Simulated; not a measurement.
**TiPd2: a trial structure relaxed**

Where does TiPd2 go from the start given, TbCd2 type (P6/mmm, No. 191)?

Program: an electronic-structure code. Level of theory: DFT PBE, scalar-relativistic, plane waves, PAW. These are calculated values, not measurements.

**1. The structure to begin with**

Symmetry: P6/mmm, No. 191, hexagonal system. The conventional cell has a = 4.164 Å, b = 4.164 Å, c = 2.929 Å, α = 90.00°, β = 90.00°, γ = 120.00°. Ti (site symmetry 6/mmm) is surrounded by 12 Pd at 2.82 Å and 2 Ti at 2.93 Å. Pd (site symmetry -6m2) has 3 Pd at 2.40 Å as nearest neighbours.

Structure file:

```cif
data_structure
_symmetry_space_group_name_H-M 'P 1'
_symmetry_Int_Tables_number 1
_cell_length_a 4.1645
_cell_length_b 4.1645
_cell_length_c 2.9291
_cell_angle_alpha 90.000
_cell_angle_beta 90.000
_cell_angle_gamma 120.000
_cell_volume 43.99
loop_
_atom_site_label
_atom_site_type_symbol
_atom_site_fract_x
_atom_site_fract_y
_atom_site_fract_z
_atom_site_occupancy
Ti1 Ti 0.00000 0.00000 0.00000 1
Pd1 Pd 0.33333 0.66667 0.50000 1
Pd2 Pd 0.66667 0.33333 0.50000 1
```

This is candidate A: TbCd2 type (P6/mmm, No. 191).

**2. Quick check of gap, pressure and forces (candidate A)**

input.yaml reads:

```yaml
crystal:
  lattice:
    - [4.1644850809, 0.0, 0.0]
    - [-2.0822425405, 3.6065498738, 0.0]
    - [0.0, 0.0, 2.9291497188]
  atoms:
    - { symbol: Ti, position: [0.0, 0.0, 0.0] }
    - { symbol: Pd, position: [0.3333333333, 0.6666666667, 0.5] }
    - { symbol: Pd, position: [0.6666666667, 0.3333333333, 0.5] }
basis:
  ecutwfc: 420
kpoints:
  mp_grid: { grid: [6, 6, 6] }
hamiltonian:
  xc: pbe
scf:
  occupations: { method: gaussian, width: 0.1 }
  lower_state_search: "off"
output:
  forces: true
  stress: true
  eigenvalues: true
```

On the command line:

```
dft run input.yaml --threads 1 --pin off --max-ram 2560MiB --backend cpu --events-out ev --progress --plain --runs-dir out
```

Log, cut to the lines that bear on the results:

```text
Warning: RAYON_NUM_THREADS=1 ignored (pool sized by the plan → 1); use --threads N
[...]
Pseudopotentials: kind: paw
Pseudopotential: Ti, paw, valence charge 12, recommended cutoff 420 eV (normal), Ti.paw
Pseudopotential: Pd, paw, valence charge 18, recommended cutoff 420 eV (normal), Pd.paw
Functional definition: PBE
[...]
Crystal: 3 atoms, lattice volume = 43.994 Å³
Basis set: ecut = 420 eV, 843 PW (Γ), exchange–correlation on 60×60×40 points (8 copies of the dense FFT grid, shifted against one another)
Bands: 29, of which v1, the nominal top of the filled ones, is band 24 counted from 1 (23 counted from 0)
Symmetry: 24 space group operations
Space group: P6/mmm (ITA 191), of the structure as read, at distance tolerance 3.5e-5 Å
k-points: 28 of 216
[...]
SCF iter   1: F=—  HF=-16445.683056 eV  |F-HF|=—  |Δ(HF+E_count)|=         —  Δρ=9.79e-3  dr2=2.76e-2  ethr=1.77e-3  ⟨swp⟩=5.0  Hψ=2945  notcnv=0
[...]
SCF iter   6: F=-16445.678079 eV  HF=-16445.678079 eV  |F-HF|=7.29e-9  |Δ(HF+E_count)|=   1.07e-7  Δρ=1.02e-5  dr2=4.13e-8  ethr=2.08e-10  ⟨swp⟩=5.2  Hψ=2910  notcnv=0
[...]
SCF converged after 6 iterations
Free energy (F): -16445.678079 eV
[...]
E sigma→0 (E₀):  -16445.666882 eV
Entropy (-TS):   -0.022393 eV (-7.464 meV/atom)
Fermi energy:    19.359932 eV
[...]
--- Forces (eV/Å), atoms counted from 1 ---
  atom   1  Ti    -0.00000000     0.00000000     0.00000000
  atom   2  Pd    -0.00000000    -0.00000000     0.00000000
  atom   3  Pd     0.00000000     0.00000000     0.00000000
[...]
--- Stress (GPa, compression-positive) ---
       36.676996      -0.000000      -0.000000
       -0.000000      36.676996       0.000000
        0.000000       0.000000      -2.362918
  P = ⅓ Tr σ = 23.6637 GPa (236.637 kbar)
--- Band table (eV; the first three rows and the last of 28) ---
[...]
```

It took 1 s on 1 thread of Intel Xeon 6975P-C (Granite Rapids), shared host; peak memory 0.35 GiB.

The probe gives pressure 23.7 GPa, largest force 0.00 eV/Å, gap on this mesh none (metal). Stress or forces are large, so a loose relaxation on a coarse mesh comes first.

**3. Coarse relaxation (candidate A)**

Edit input.yaml of step 2 so:

```diff
@@ -22 +22,6 @@
   eigenvalues: true
+relax:
+  adjacent_minimum: "off"
+  f_tol: 0.04
+  max_steps: 70
+  cell: { stress_tol: 0.4 }
```

On the command line:

```
dft run input.yaml --threads 1 --pin off --max-ram 2560MiB --backend cpu --events-out ev --progress --plain --runs-dir out
```

Log:

```text
Warning: RAYON_NUM_THREADS=1 ignored (pool sized by the plan → 1); use --threads N
Engine: dft, x86_64-unknown-linux-gnu
[... 4 set-up lines as earlier in the session ...]
  parameter kappa = 0.804
  parameter beta = 0.06672455060314922
  exchange = pbe_x(kappa = kappa, mu = beta*pi^2/3)
  correlation = pbe_c(beta = beta)
Crystal: 3 atoms, lattice volume = 43.994 Å³
Basis set: ecut = 420 eV, 843 PW (Γ), exchange–correlation on 60×60×40 points (8 copies of the dense FFT grid, shifted against one another)
Bands: 29, of which v1, the nominal top of the filled ones, is band 24 counted from 1 (23 counted from 0)
[... 2 set-up lines as earlier in the session ...]
k-points: 28 of 216
Non-local potential: Ti, projectors of the file, l = 0: 3, l = 1: 2, l = 2: 3, l = 3: 1
Non-local potential: Pd, projectors of the file, l = 0: 2, l = 1: 2, l = 2: 2, l = 3: 1
PAW form: soft (Blöchl's): semilocal exchange-correlation on the pseudo side does not see the compensation charge
PAW one-centre angular grid: Ti, 590 points (default); XC on 64 Gauss nodes
PAW one-centre angular grid: Pd, 590 points (default); XC on 64 Gauss nodes
Initial density: superposition of atomic densities (neutral atoms: chi_scale 0, normalization atom), corrected by the library's trained network
Initial wavefunctions: pseudopotential atomic-orbital guess
Functional: x = pbe(κ = 0.804, μ = 0.2195149727645171), c = pbe(β = 0.06672455060314922)
SCF iter   1: F=—  HF=-16445.683056 eV  |F-HF|=—  |Δ(HF+E_count)|=         —  Δρ=9.79e-3  dr2=2.76e-2  ethr=1.77e-3  ⟨swp⟩=5.0  Hψ=2945  notcnv=0
preconditioner: auto → Kerker (q_TF=auto, 2.768 Å⁻¹)  [metal: Δε(μ)=0.034 eV  Ē_g=5.000 eV  σ=0.100 eV  W_gap=0.19  n_scr=20 (ndim 8)  ℏωp=27.4 eV  f_vac=0.000  D(μ)=4.23/eV (n_scr^D=56)]
SCF iter   2: F=—  HF=-16445.678772 eV  |F-HF|=—  |Δ(HF+E_count)|=   4.28e-3  Δρ=4.60e-3  dr2=5.33e-3  ethr=5.76e-5  ⟨swp⟩=2.0  Hψ=1138  notcnv=0  defer=3
SCF iter   3: F=—  HF=-16445.678086 eV  |F-HF|=—  |Δ(HF+E_count)|=   6.86e-4  Δρ=1.32e-3  dr2=6.24e-4  ethr=1.11e-5  ⟨swp⟩=2.4  Hψ=1216  notcnv=0  defer=3
SCF iter   4: F=—  HF=-16445.678065 eV  |F-HF|=—  |Δ(HF+E_count)|=   2.05e-5  Δρ=1.58e-4  dr2=6.92e-6  ethr=1.30e-6  ⟨swp⟩=2.1  Hψ=1017  notcnv=0  defer=3
SCF iter   5: F=—  HF=-16445.678079 eV  |F-HF|=—  |Δ(HF+E_count)|=   1.37e-5  Δρ=4.22e-5  dr2=4.24e-7  ethr=1.44e-8  ⟨swp⟩=2.2  Hψ=1274  notcnv=0  defer=3
SCF iter   6: F=-16445.678079 eV  HF=-16445.678079 eV  |F-HF|=7.26e-9  |Δ(HF+E_count)|=   1.08e-7  Δρ=1.02e-5  dr2=4.13e-8  ethr=2.08e-10  ⟨swp⟩=5.2  Hψ=2919  notcnv=0
SCF 1 converged in 6 iterations: F = -16445.678079 eV  dr2 = 4.13e-8
relax step   1: F+E_penalty+E_count = -16445.67807886 eV  Δ(F+E_penalty+E_count) = +0.000e0 eV  max|allowed force component| = 6.476e-17 eV/Å  Δτ_max = 0.0000 Å  P = +23.664 GPa  Ω = 43.994 Å³  (6 SCF iters, dr2 threshold 1.00e-7 eV, accepted)
Crystal: 3 atoms, lattice volume = 47.797 Å³
Basis set: ecut = 420 eV, 927 PW (Γ), exchange–correlation on 60×60×40 points (8 copies of the dense FFT grid, shifted against one another)
Initial density: handed on by an earlier stage of this run
Initial wavefunctions: those handed on with the density
iter 1 solved again at ethr=2.43e-3 eV; its pass at ethr=3.10e-3 eV (dr2=1.16e0 eV) is discarded
SCF iter   1: F=—  HF=-16446.443779 eV  |F-HF|=—  |Δ(HF+E_count)|=         —  Δρ=3.46e-2  dr2=1.17e0  ethr=2.43e-3  ⟨swp⟩=1.0  Hψ=4242  notcnv=0
preconditioner: auto → none  [metal: Δε(μ)=0.124 eV  Ē_g=4.842 eV  σ=0.100 eV  W_gap=0.49  n_scr=8 (ndim 8)  ℏωp=26.3 eV  f_vac=0.000  D(μ)=2.11/eV (n_scr^D=20)]
SCF iter   2: F=—  HF=-16446.331899 eV  |F-HF|=—  |Δ(HF+E_count)|=   1.12e-1  Δρ=1.25e-2  dr2=1.34e-1  ethr=2.43e-3  ⟨swp⟩=2.0  Hψ=924  notcnv=0  defer=1
SCF iter   3: F=—  HF=-16446.316537 eV  |F-HF|=—  |Δ(HF+E_count)|=   1.54e-2  Δρ=3.22e-3  dr2=5.53e-3  ethr=2.79e-4  ⟨swp⟩=2.0  Hψ=1101  notcnv=0  defer=2
SCF iter   4: F=—  HF=-16446.315773 eV  |F-HF|=—  |Δ(HF+E_count)|=   7.64e-4  Δρ=8.66e-4  dr2=2.57e-4  ethr=1.15e-5  ⟨swp⟩=2.0  Hψ=1126  notcnv=0  defer=2
SCF iter   5: F=—  HF=-16446.315781 eV  |F-HF|=—  |Δ(HF+E_count)|=   8.00e-6  Δρ=2.67e-4  dr2=4.30e-5  ethr=5.35e-7  ⟨swp⟩=2.3  Hψ=1099  notcnv=0  defer=2
SCF iter   6: F=—  HF=-16446.315778 eV  |F-HF|=—  |Δ(HF+E_count)|=   3.20e-6  Δρ=6.75e-5  dr2=3.48e-6  ethr=8.96e-8  ⟨swp⟩=1.2  Hψ=823  notcnv=0  defer=2
SCF iter   7: F=-16446.315777 eV  HF=-16446.315777 eV  |F-HF|=1.24e-10  |Δ(HF+E_count)|=   2.24e-7  Δρ=5.65e-6  dr2=5.73e-9  ethr=6.25e-10  ⟨swp⟩=5.0  Hψ=3062  notcnv=0
SCF 2 converged in 7 iterations: F = -16446.315777 eV  dr2 = 5.73e-9
relax step   2: F+E_penalty+E_count = -16446.31577735 eV  Δ(F+E_penalty+E_count) = -6.377e-1 eV  max|allowed force component| = 1.079e-16 eV/Å  Δτ_max = 0.0000 Å  P = +2.080 GPa  Ω = 47.797 Å³  energy of the carried Pulay correction = -1.746e-3 eV  (7 SCF iters, dr2 threshold 3.00e-7 eV, accepted)
Crystal: 3 atoms, lattice volume = 47.375 Å³
Basis set: ecut = 420 eV, 939 PW (Γ), exchange–correlation on 60×60×40 points (8 copies of the dense FFT grid, shifted against one another)
iter 1 solved again at ethr=4.30e-4 eV; its pass at ethr=3.10e-3 eV (dr2=2.06e-1 eV) is discarded
SCF iter   1: F=—  HF=-16446.525798 eV  |F-HF|=—  |Δ(HF+E_count)|=         —  Δρ=1.70e-2  dr2=2.05e-1  ethr=4.30e-4  ⟨swp⟩=1.0  Hψ=3815  notcnv=0
preconditioner: auto → none  [metal: Δε(μ)=0.072 eV  Ē_g=4.484 eV  σ=0.100 eV  W_gap=0.39  n_scr=8 (ndim 8)  ℏωp=26.4 eV  f_vac=0.000  D(μ)=3.13/eV (n_scr^D=32)]
SCF iter   2: F=—  HF=-16446.508670 eV  |F-HF|=—  |Δ(HF+E_count)|=   1.71e-2  Δρ=4.83e-3  dr2=1.29e-2  ethr=4.28e-4  ⟨swp⟩=1.1  Hψ=815  notcnv=0
SCF iter   3: F=—  HF=-16446.508091 eV  |F-HF|=—  |Δ(HF+E_count)|=   5.79e-4  Δρ=1.65e-3  dr2=1.52e-3  ethr=2.68e-5  ⟨swp⟩=1.2  Hψ=859  notcnv=0
SCF iter   4: F=—  HF=-16446.508045 eV  |F-HF|=—  |Δ(HF+E_count)|=   4.61e-5  Δρ=1.74e-4  dr2=8.42e-6  ethr=3.16e-6  ⟨swp⟩=1.6  Hψ=839  notcnv=0
SCF iter   5: F=—  HF=-16446.508037 eV  |F-HF|=—  |Δ(HF+E_count)|=   8.82e-6  Δρ=6.63e-5  dr2=9.95e-7  ethr=1.75e-8  ⟨swp⟩=2.1  Hψ=1177  notcnv=0
SCF iter   6: F=-16446.508037 eV  HF=-16446.508036 eV  |F-HF|=9.78e-9  |Δ(HF+E_count)|=   5.06e-9  Δρ=9.87e-6  dr2=1.68e-8  ethr=6.25e-10  ⟨swp⟩=5.0  Hψ=3382  notcnv=0
SCF 3 converged in 6 iterations: F = -16446.508037 eV  dr2 = 1.68e-8
relax step   3: F+E_penalty+E_count = -16446.50803651 eV  Δ(F+E_penalty+E_count) = -1.923e-1 eV  max|allowed force component| = 5.243e-17 eV/Å  Δτ_max = 0.0000 Å  P = +0.652 GPa  Ω = 47.375 Å³  energy of the carried Pulay correction = -1.768e-3 eV  (6 SCF iters, dr2 threshold 3.00e-7 eV, accepted)
Crystal: 3 atoms, lattice volume = 47.067 Å³
iter 1 solved again at ethr=1.27e-4 eV; its pass at ethr=3.10e-3 eV (dr2=6.09e-2 eV) is discarded
SCF iter   1: F=—  HF=-16446.530530 eV  |F-HF|=—  |Δ(HF+E_count)|=         —  Δρ=8.70e-3  dr2=6.09e-2  ethr=1.27e-4  ⟨swp⟩=1.0  Hψ=3741  notcnv=0
preconditioner: auto → none  [metal: Δε(μ)=0.066 eV  Ē_g=4.571 eV  σ=0.100 eV  W_gap=0.36  n_scr=8 (ndim 8)  ℏωp=26.5 eV  f_vac=0.000  D(μ)=3.06/eV (n_scr^D=32)]
SCF iter   2: F=—  HF=-16446.525032 eV  |F-HF|=—  |Δ(HF+E_count)|=   5.50e-3  Δρ=2.71e-3  dr2=5.23e-3  ethr=1.27e-4  ⟨swp⟩=1.0  Hψ=813  notcnv=0
SCF iter   3: F=—  HF=-16446.524646 eV  |F-HF|=—  |Δ(HF+E_count)|=   3.86e-4  Δρ=8.79e-4  dr2=5.66e-4  ethr=1.09e-5  ⟨swp⟩=1.3  Hψ=821  notcnv=0
SCF iter   4: F=—  HF=-16446.524606 eV  |F-HF|=—  |Δ(HF+E_count)|=   4.02e-5  Δρ=9.39e-5  dr2=3.61e-6  ethr=1.18e-6  ⟨swp⟩=1.6  Hψ=844  notcnv=0
SCF iter   5: F=—  HF=-16446.524600 eV  |F-HF|=—  |Δ(HF+E_count)|=   6.34e-6  Δρ=3.31e-5  dr2=2.55e-7  ethr=7.51e-9  ⟨swp⟩=2.0  Hψ=1212  notcnv=0
SCF iter   6: F=-16446.524600 eV  HF=-16446.524600 eV  |F-HF|=3.57e-9  |Δ(HF+E_count)|=   2.91e-8  Δρ=5.62e-6  dr2=5.26e-9  ethr=5.31e-10  ⟨swp⟩=3.0  Hψ=3181  notcnv=0
SCF 4 converged in 6 iterations: F = -16446.524600 eV  dr2 = 5.26e-9
relax step   4: F+E_penalty+E_count = -16446.52459965 eV  Δ(F+E_penalty+E_count) = -1.656e-2 eV  max|allowed force component| = 7.247e-17 eV/Å  Δτ_max = 0.0000 Å  P = +0.967 GPa  Ω = 47.067 Å³  energy of the carried Pulay correction = -1.736e-3 eV  (6 SCF iters, dr2 threshold 3.00e-7 eV, accepted)
Crystal: 3 atoms, lattice volume = 47.412 Å³
iter 1 solved again at ethr=4.68e-5 eV; its pass at ethr=3.10e-3 eV (dr2=2.24e-2 eV) is discarded
SCF iter   1: F=—  HF=-16446.529173 eV  |F-HF|=—  |Δ(HF+E_count)|=         —  Δρ=4.77e-3  dr2=2.28e-2  ethr=4.68e-5  ⟨swp⟩=1.1  Hψ=3571  notcnv=0
preconditioner: auto → none  [metal: Δε(μ)=0.024 eV  Ē_g=4.617 eV  σ=0.100 eV  W_gap=0.13  n_scr=8 (ndim 8)  ℏωp=26.4 eV  f_vac=0.000  D(μ)=3.08/eV (n_scr^D=32)]
SCF iter   2: F=—  HF=-16446.527420 eV  |F-HF|=—  |Δ(HF+E_count)|=   1.75e-3  Δρ=1.59e-3  dr2=2.32e-3  ethr=4.68e-5  ⟨swp⟩=1.0  Hψ=813  notcnv=0
SCF iter   3: F=—  HF=-16446.527188 eV  |F-HF|=—  |Δ(HF+E_count)|=   2.32e-4  Δρ=5.48e-4  dr2=3.01e-4  ethr=4.83e-6  ⟨swp⟩=1.4  Hψ=826  notcnv=0
SCF iter   4: F=—  HF=-16446.527157 eV  |F-HF|=—  |Δ(HF+E_count)|=   3.08e-5  Δρ=7.52e-5  dr2=1.75e-6  ethr=6.27e-7  ⟨swp⟩=1.4  Hψ=854  notcnv=0
SCF iter   5: F=—  HF=-16446.527140 eV  |F-HF|=—  |Δ(HF+E_count)|=   1.65e-5  Δρ=2.90e-5  dr2=2.45e-7  ethr=3.64e-9  ⟨swp⟩=2.0  Hψ=1437  notcnv=0
SCF iter   6: F=-16446.527140 eV  HF=-16446.527140 eV  |F-HF|=5.01e-9  |Δ(HF+E_count)|=   1.48e-8  Δρ=5.06e-6  dr2=7.42e-9  ethr=5.10e-10  ⟨swp⟩=2.8  Hψ=3139  notcnv=0
SCF 5 converged in 6 iterations: F = -16446.527140 eV  dr2 = 7.42e-9
relax step   5: F+E_penalty+E_count = -16446.52714038 eV  Δ(F+E_penalty+E_count) = -2.541e-3 eV  max|allowed force component| = 9.869e-17 eV/Å  Δτ_max = 0.0000 Å  P = -0.113 GPa  Ω = 47.412 Å³  energy of the carried Pulay correction = -1.853e-3 eV  (6 SCF iters, dr2 threshold 3.00e-7 eV, accepted)
Basis set: ecut = 420 eV, 939 PW (Γ), exchange–correlation on 64×64×40 points (8 copies of the dense FFT grid, shifted against one another)
Initial wavefunctions: pseudopotential atomic-orbital guess (no wavefunctions were taken with the density)
iter 1 solved again at ethr=2.67e-8 eV; its pass at ethr=3.10e-3 eV (dr2=1.28e-5 eV) is discarded
SCF iter   1: F=—  HF=-16446.530586 eV  |F-HF|=—  |Δ(HF+E_count)|=         —  Δρ=5.35e-4  dr2=7.47e-6  ethr=2.67e-8  ⟨swp⟩=3.0  Hψ=4822  notcnv=0
preconditioner: auto → none  [metal: Δε(μ)=0.038 eV  Ē_g=4.582 eV  σ=0.100 eV  W_gap=0.21  n_scr=8 (ndim 8)  ℏωp=26.4 eV  f_vac=0.000  D(μ)=2.98/eV (n_scr^D=32)]
SCF iter   2: F=—  HF=-16446.530775 eV  |F-HF|=—  |Δ(HF+E_count)|=   1.89e-4  Δρ=2.63e-4  dr2=2.03e-6  ethr=1.56e-8  ⟨swp⟩=2.6  Hψ=1368  notcnv=0
SCF iter   3: F=—  HF=-16446.530835 eV  |F-HF|=—  |Δ(HF+E_count)|=   6.03e-5  Δρ=5.40e-5  dr2=4.80e-7  ethr=4.22e-9  ⟨swp⟩=2.0  Hψ=1135  notcnv=0
SCF iter   4: F=—  HF=-16446.530837 eV  |F-HF|=—  |Δ(HF+E_count)|=   1.57e-6  Δρ=6.88e-6  dr2=5.26e-9  ethr=1.00e-9  ⟨swp⟩=2.2  Hψ=1264  notcnv=0
iter 5 did not close the SCF: its close was put off for the readings that it lacked (scf_convergence_deferred on its scf_iter line)
SCF iter   5: F=-16446.530837 eV  HF=-16446.530837 eV  |F-HF|=9.06e-10  |Δ(HF+E_count)|=   3.26e-8  Δρ=1.71e-6  dr2=5.67e-10  ethr=1.10e-11  ⟨swp⟩=2.5  Hψ=1350  notcnv=0
SCF iter   6: F=-16446.530837 eV  HF=-16446.530837 eV  |F-HF|=7.28e-12  |Δ(HF+E_count)|=   1.07e-9  Δρ=1.92e-7  dr2=4.89e-12  ethr=1.18e-12  ⟨swp⟩=1.8  Hψ=2465  notcnv=0
SCF 6 converged in 6 iterations: F = -16446.530837 eV  dr2 = 4.89e-12
relax step   6: F+E_penalty+E_count = -16446.53083684 eV  Δ(F+E_penalty+E_count) = -3.696e-3 eV  max|allowed force component| = 4.009e-17 eV/Å  Δτ_max = 0.0000 Å  P = +0.087 GPa  Ω = 47.412 Å³  stress off target by 2.64e-1 GPa  SCF on the basis re-selected at this cell (its energy is not comparable with the rows above)  (6 SCF iters)
basis re-selected at this cell: Δ(F+E_penalty+E_count) = -3.696e-3 eV, ΔP = +0.200 GPa vs the last step (what re-selecting the basis moved, of the pressure what is left beyond the Pulay correction that the steps carried, after the strain that the cell walked since its last selection, with what the two solves' SCF thresholds leave and, on support functions, any second-order correction that the steps lacked; it is no measure of the basis error at this ecutwfc). The dense FFT grid was sized anew with the basis: this SCF ran on 32×32×20 points, the steps before it on 30×30×20, so part of this shift can come from that change (see relax.cell in the input reference). This SCF's stress stands 2.64e-1 GPa from its target on what of the cell is left free (relax.cell.stress_tol is 4.00e-1 GPa) and its largest allowed force component is 4.01e-17 eV/Å (relax.f_tol is 4.00e-2 eV/Å): within both
SCF converged after 6 iterations
Free energy (F): -16446.530837 eV
Harris-Foulkes:  -16446.530837 eV  (|F-HF|=7.28e-12)
Internal energy: -16446.515913 eV  (E = F + TS)
E sigma→0 (E₀):  -16446.523375 eV
Entropy (-TS):   -0.014924 eV (-4.975 meV/atom)
Fermi energy:    17.446067 eV
--- Per-component energies (eV) ---
  E_band       = -484.906759
  E_kinetic    = 1300.091251
  E_local      = -4686.494702  (includes V_loc(G=0)·N_el)
  E_nonlocal   = 439.865854
  E_hartree    = 1918.608721
  E_xc         = -435.951949
  E_vxc        = -546.690206  (∫ρ·V_xc dr)
  E_paw        = -8547.150903  (= ΣΔE_a)
  E_vpaw       = -828.896877  (= ΣTr[D̂ρ^β])
  E_aug_tail   = 0.000499  (compensation charges beyond the density's cutoff)
  E_ewald      = -6435.484684
  E_smearing   = -0.014924  (= −TS)
  E_closure    = 0.000000  (closes the sum)
  Σ components = -16446.530837   (vs F -16446.530837, Δ=0.00e0)
--- Forces (eV/Å), atoms counted from 1 ---
  atom   1  Ti     0.00000000    -0.00000000     0.00000000
  atom   2  Pd    -0.00000000    -0.00000000     0.00000000
  atom   3  Pd     0.00000000    -0.00000000    -0.00000000
  max |Σ_I F_I| component: 2.31e-17 eV/Å
--- Stress (GPa, compression-positive) ---
        0.263402      -0.000000      -0.000000
       -0.000000       0.263402       0.000000
       -0.000000       0.000000      -0.264498
  P = ⅓ Tr σ = 0.0874 GPa (0.874 kbar)
--- Band table (eV; the first three rows and the last of 28) ---
  k-point 0: bands = ["-66.9898", "-66.9311", "-39.8587", "-32.8333", "-32.8333", "-32.5671", "-32.5671", "-32.5573", "-32.5053", "-16.1204", "-16.1204", "-15.6657", "10.4345", "12.6010", "13.7323", "13.9997", "13.9997", "14.1902", "14.1902", "15.4461", "15.4461", "16.3318", "16.3318", "16.6330", "17.0589", "17.0589", "19.8868", "19.8868", "24.4264"]
  k-point 1: bands = ["-66.9840", "-66.9255", "-39.8366", "-32.8263", "-32.8263", "-32.6239", "-32.5686", "-32.5613", "-32.5613", "-16.1017", "-16.1017", "-15.8330", "11.0736", "13.1322", "13.9467", "13.9467", "13.9604", "13.9604", "14.5377", "14.7825", "14.7825", "15.9291", "15.9291", "17.3464", "17.9650", "17.9650", "19.4701", "19.4701", "25.0918"]
  k-point 2: bands = ["-66.9724", "-66.9143", "-39.7920", "-32.8124", "-32.8124", "-32.7559", "-32.6941", "-32.5499", "-32.5499", "-16.1585", "-16.0639", "-16.0639", "12.4170", "13.0951", "13.0951", "13.8266", "13.8266", "14.5621", "14.6715", "14.6715", "15.1877", "15.1877", "16.4535", "18.9273", "18.9273", "18.9968", "19.0199", "19.0199", "24.0756"]
  k-point 27: bands = ["-66.9376", "-66.9376", "-39.7690", "-32.8352", "-32.7893", "-32.7893", "-32.6754", "-32.6754", "-32.5143", "-16.3141", "-16.0461", "-16.0461", "12.2664", "13.2030", "13.5714", "13.5714", "14.0000", "14.0000", "15.1313", "15.1313", "15.4101", "17.0298", "17.9319", "17.9319", "18.1960", "18.1960", "19.7845", "20.2078", "22.1498"]
--- Relaxed structure (5 steps of the walk, 5 accepted, 1 SCFs on fresh bases) ---
  F+E_penalty+E_count = -16446.53083684 eV   max|allowed force component| = 4.009e-17 eV/Å   (the final SCF, on the basis selected at the relaxed cell)
  cell:  # Å, volume = 47.4124 Å³
    - [4.499572674934422, 3.1190306013641746e-11, 3.0292998152812548e-34]
    - [-2.2497863374942226, 3.896744242651914, 1.764663336954115e-34]
    - [2.1307010421620976e-34, 5.326752605405244e-35, 2.7040765940186438]
  atoms:
    - { symbol: Ti, position: [2.640757205627251e-34, -3.7083955502112757e-35, 4.118046071574423e-84] }
    - { symbol: Pd, position: [0.3333333333333333, 0.6666666666666665, 0.5] }
    - { symbol: Pd, position: [0.6666666666666665, 0.3333333333333333, 0.5] }
```

It took 6.9 s on 1 thread of Intel Xeon 6975P-C (Granite Rapids), shared host; peak memory 0.38 GiB.

The steps of the relaxation:

```
step  E - E(step 1) (eV/cell)  largest force component (eV/Å)  pressure (GPa)  volume (Å³)
   1                   0.0000                          0.0000           23.66        43.99
   2                  -0.6377                          0.0000            2.08        47.80
   3                  -0.8300                          0.0000            0.65        47.37
   4                  -0.8465                          0.0000            0.97        47.07
   5                  -0.8491                          0.0000           -0.11        47.41
   6                  -0.8528                          0.0000            0.09        47.41
```

Step 1 is the start. Step 6 repeats the geometry before it on a plane-wave basis chosen anew for that cell, so its energy need not be comparable with the rows above.

|  | before | after | change |
| --- | --- | --- | --- |
| a (Å) | 4.164 | 4.500 | +8.0 % |
| b (Å) | 4.164 | 4.500 | +8.0 % |
| c (Å) | 2.929 | 2.704 | -7.7 % |
| volume (Å³/atom) | 14.66 | 15.80 | +7.8 % |
| shortest distance (Å) | 2.404 | 2.598 | +8.0 % |
| space group (0.01 Å) | P6/mmm | P6/mmm | same |

The run keeps the 24 symmetry operations of the start, so it could not have lowered the symmetry.

(Part 1 of 2 ends here.)
